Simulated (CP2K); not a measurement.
**GFN2-xTB run of TiHCl3O (SMILES Cl[Ti](Cl)(Cl)O)**

What is the energy change on altering one bond length of TiHCl3O at GFN2-xTB? 

The results are computed with CP2K 2026.2.

7 further runs of the same task are left out: 4 that didn't finish, 3 set aside as unsound or not needed.

## 1. The system as given

TiHCl3O has 6 atoms, charge 0, and is taken as a singlet. As SMILES, `Cl[Ti](Cl)(Cl)O`. The coordinates come from a PBE0-D4/def2-TZVP relaxation.

Bond lengths: Cl1–Ti2 2.179 Å, Ti2–Cl3 2.179 Å, Ti2–Cl4 2.180 Å, Ti2–O5 1.745 Å, O5–H6 0.958 Å. Angles: Cl1–Ti2–Cl3 108.5°, Cl1–Ti2–Cl4 110.3°, Cl1–Ti2–O5 109.1°, Cl3–Ti2–Cl4 110.3°, Cl3–Ti2–O5 109.1°, Cl4–Ti2–O5 109.5°, Ti2–O5–H6 146.9°.

## 2. A single-point energy at GFN2-xTB

molecule.xyz

```xyz
6

Cl    -1.629250    -0.831330     1.360800
Ti    -0.080580    -0.347470    -0.093680
Cl     1.757320    -1.362960     0.488070
Cl    -0.693400    -0.978720    -2.087950
O      0.191890     1.375840    -0.087440
H      0.454040     2.144630     0.420190
```

molecule.inp

```
&GLOBAL
   PROJECT molecule
   RUN_TYPE ENERGY
   PRINT_LEVEL MEDIUM
&END

&FORCE_EVAL
   METHOD QUICKSTEP
   &DFT
      &QS
         METHOD XTB
         EPS_DEFAULT 1.0E-10
         &XTB
            GFN_TYPE TBLITE
            &TBLITE
               METHOD GFN2
            &END
            CHECK_ATOMIC_CHARGES F
         &END
      &END
      &POISSON
         PERIODIC NONE
         POISSON_SOLVER ANALYTIC
      &END
      &SCF
         SCF_GUESS ATOMIC
         EPS_SCF 1.0E-07
         MAX_SCF 150
         ADDED_MOS 2
         &DIAGONALIZATION
            ALGORITHM STANDARD
         &END
         &MIXING
            METHOD DIRECT_P_MIXING
            ALPHA 0.4
         &END
         &SMEAR ON
            METHOD FERMI_DIRAC
            ELECTRONIC_TEMPERATURE [K] 300
         &END
      &END
      &PRINT
         &MOMENTS
            PERIODIC F
            REFERENCE COM
            MAX_MOMENT 1
         &END
         &MO ON
            ENERGIES T
            OCCUPATION_NUMBERS T
            NDIGITS 6
            &EACH
               QS_SCF 0
            &END
            ADD_LAST NUMERIC
         &END
         &HIRSHFELD OFF
         &END
      &END
   &END
   &SUBSYS
      &CELL
         ABC 13.4 13.5 13.4
         PERIODIC NONE
      &END
      &TOPOLOGY
         COORD_FILE_NAME molecule.xyz
         COORD_FILE_FORMAT XYZ
         &CENTER_COORDINATES
         &END
      &END
   &END
&END
```

The run is started by

```
OMP_NUM_THREADS=1 cp2k.psmp -i molecule.inp -o molecule.out
```

What it wrote:

```text
CP2K| version string:                                       CP2K version 2026.2
[...]
 GLOBAL| Method name                                                        CP2K
[...]
 GLOBAL| Run type                                                         ENERGY
[...]
                             - Atoms:                                          6
[...]
                             - Spherical basis functions:                     41
[...]
 Number of electrons:                                                         32
[...]
  *** SCF run converged in    26 steps ***
[...]
  Fermi energy:                                                -0.32161760943652
[...]
 TB_DIPOLE| Moment [Debye]          0.58687380       2.41263453       0.74108955
 TB_DIPOLE| Derivative [a.u.]       0.00000000       0.00000000       0.00000000
[...]
 ENERGY| Total FORCE_EVAL ( QS ) energy [hartree]            -19.981396252199477
[...]
```

It took 1.3 s on 1 thread of Intel Xeon at 2.70GHz, shared host; peak memory 0.19 GiB.

## 3. The distorted shape, same level

molecule.xyz, as its differences from that of step 2:

```diff
@@ -2,3 +2,3 @@
 
-Cl    -1.629250    -0.831330     1.360800
+Cl    -2.868195    -1.218421     2.524392
 Ti    -0.080580    -0.347470    -0.093680
```

calc.inp

```
&GLOBAL
  PROJECT_NAME calc
  RUN_TYPE ENERGY
  PRINT_LEVEL MEDIUM
&END GLOBAL

&FORCE_EVAL
  METHOD QUICKSTEP
  &DFT
    ! Quickstep
    &QS
      METHOD XTB
      EPS_DEFAULT 1.0E-10
      &XTB
        GFN_TYPE TBLITE
        &TBLITE
          METHOD GFN2
        &END TBLITE
        CHECK_ATOMIC_CHARGES F
      &END XTB
    &END QS
    &POISSON
      PERIODIC NONE
      POISSON_SOLVER ANALYTIC
    &END POISSON
    ! self-consistent field
    &SCF
      SCF_GUESS ATOMIC
      EPS_SCF 1.0E-07
      MAX_SCF 150
      ADDED_MOS 2
      &DIAGONALIZATION
        ALGORITHM STANDARD
      &END DIAGONALIZATION
      &MIXING
        METHOD DIRECT_P_MIXING
        ALPHA 0.4
      &END MIXING
      &SMEAR ON
        METHOD FERMI_DIRAC
        ELECTRONIC_TEMPERATURE [K] 300
      &END SMEAR
    &END SCF
    ! extra output
    &PRINT
      &MOMENTS
        PERIODIC F
        REFERENCE COM
        MAX_MOMENT 1
      &END MOMENTS
      &MO ON
        ENERGIES T
        OCCUPATION_NUMBERS T
        NDIGITS 6
        &EACH
          QS_SCF 0
        &END EACH
        ADD_LAST NUMERIC
      &END MO
      &HIRSHFELD OFF
      &END HIRSHFELD
    &END PRINT
  &END DFT
  ! atoms, cell and kinds
  &SUBSYS
    ! box in angstrom
    &CELL
      ABC 14.6 13.5 14.6
      PERIODIC NONE
    &END CELL
    &TOPOLOGY
      COORD_FILE_NAME molecule.xyz
      COORD_FILE_FORMAT XYZ
      &CENTER_COORDINATES
      &END CENTER_COORDINATES
    &END TOPOLOGY
  &END SUBSYS
&END FORCE_EVAL
```

The run is started by

```
OMP_NUM_THREADS=1 cp2k.psmp calc.inp > calc.out
```

What it wrote:

```text
CP2K| version string:                                       CP2K version 2026.2
[...]
 GLOBAL| Method name                                                        CP2K
[...]
 GLOBAL| Run type                                                         ENERGY
[...]
                             - Atoms:                                          6
[...]
                             - Spherical basis functions:                     41
[...]
 Number of electrons:                                                         32
[...]
  *** SCF run converged in    37 steps ***
[...]
  Fermi energy:                                                -0.34096276163871
[...]
 TB_DIPOLE| Moment [Debye]          6.32237953       3.40760119      -4.75988727
 TB_DIPOLE| Derivative [a.u.]       0.00000000       0.00000000       0.00000000
[...]
 ENERGY| Total FORCE_EVAL ( QS ) energy [hartree]            -19.787405791641788
[...]
```

Run time: 1.6 s. Hardware: 1 thread of Intel Xeon at 2.70GHz, shared host; peak memory 0.19 GiB.

## 4. Summary of results

At GFN2-xTB:

| quantity | value |
| --- | --- |
| first shape: total energy | -19.98140 Eh |
| first shape: dipole moment (from atomic charges alone) | 2.59 D |
| first shape: HOMO energy | -12.25 eV |
| first shape: LUMO energy | -7.86 eV |
| first shape: HOMO–LUMO gap | 4.39 eV |
| first shape: dispersion energy | -13.80 kJ/mol |
| distorted shape: total energy | -19.78741 Eh |
| distorted shape: dipole moment (from atomic charges alone) | 8.62 D |
| distorted shape: HOMO energy | -9.80 eV |
| distorted shape: LUMO energy | -8.77 eV |
| distorted shape: HOMO–LUMO gap | 1.03 eV |
| distorted shape: dispersion energy | -11.87 kJ/mol |
| energy change with the Cl1–Ti2 bond stretched from 2.179 to 3.922 Å | 5.279 eV |

What this shows: One bond (distorted shape) is far stretched, which a spin-restricted single reference describes badly. With the Cl1–Ti2 bond stretched from 2.179 to 3.922 Å the energy rises by 5.28 eV (509 kJ/mol). The first shape isn't relaxed at this level, so the change isn't measured from a minimum. A restricted reference can't describe the breaking bond well at this length. The dipole (first shape) comes from point charges on the atoms alone, without atomic dipoles, so it is partial. The dipole (distorted shape) comes from point charges on the atoms alone, without atomic dipoles, so it is partial.
